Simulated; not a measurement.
C2H3FGeO, SMILES FC=[C]1[O][GeH2]1: vertical spin-state energies, run with an electronic-structure code, Python API.

`c2h3fgeo.py`
```python
# -*- coding: utf-8 -*-
"""Gap between spin states of C2H3FGeO at one geometry."""

import dft

geometry_ang = [
    ("F", (1.287, 0.2891, 2.297)),
    ("C", (0.3484, 0.6112, 1.2992)),
    ("C", (0.2481, -0.1641, 0.2192)),
    ("O", (0.8614, -1.3764, -0.515)),
    ("Ge", (-0.4787, -0.5083, -1.3403)),
    ("H", (-0.2974, 1.4905, 1.3846)),
    ("H", (-1.9001, -0.9917, -1.0578)),
    ("H", (0.0234, 0.5925, -2.3426)),
]
geometry = dft.Crystal.molecule()
for symbol, xyz in geometry_ang:
    geometry = geometry.atom(symbol, xyz)

job = (
    geometry.calculation()
    .basis(gaussian="def2-SVPD")
    .functional("r2SCAN")
)
found = {}
for unpaired in [0, 2, 4]:
    data = job.spin("collinear", total=unpaired).run().report
    s = unpaired / 2
    found[unpaired] = data["free_energy_ev"]
    print(f"2S+1 = {unpaired + 1}: E = {found[unpaired]:.5f} eV, <S^2> = {abs(data['mean_field']['state']['spin_squared']):.3f} (pure state {s * (s + 1):.2f})")
lowest = min(found, key=found.get)
for unpaired, e in found.items():
    print(f"multiplicity {unpaired + 1}: {23.060548 * (e - found[lowest]):.1f} kcal/mol above the lowest")
```

Which spin state is lowest at this geometry, and how far above lie the others?

In order: multiplicity 1 (+0.00 eV), multiplicity 3 (+3.91 eV) and multiplicity 5 (+8.29 eV), all at the one geometry.

What the script printed:

Output of `python c2h3fgeo.py`:
```text
2S+1 = 1: E = -63385.87305 eV, <S^2> = 0.000 (pure state 0.00)
2S+1 = 3: E = -63381.96109 eV, <S^2> = 2.013 (pure state 2.00)
2S+1 = 5: E = -63377.58264 eV, <S^2> = 6.020 (pure state 6.00)
multiplicity 1: 0.0 kcal/mol above the lowest
multiplicity 3: 90.2 kcal/mol above the lowest
multiplicity 5: 191.2 kcal/mol above the lowest
```

Total energies depend on the basis set; only differences at equal settings carry meaning. The geometry is a force-field or estimated start, not a minimum of this method, and the basis set is short of its limit. All parts are taken at fixed geometry, without zero-point energy. Timing: 59 s on 1 thread of Intel(R) Xeon(R) 6975P-C (Granite Rapids) (shared host), peak memory 0.54 GiB.

(A comment or docstring line of the script was reworded after the run, the code is as it ran; lines on the test bed's own set-up are left out of the output.)
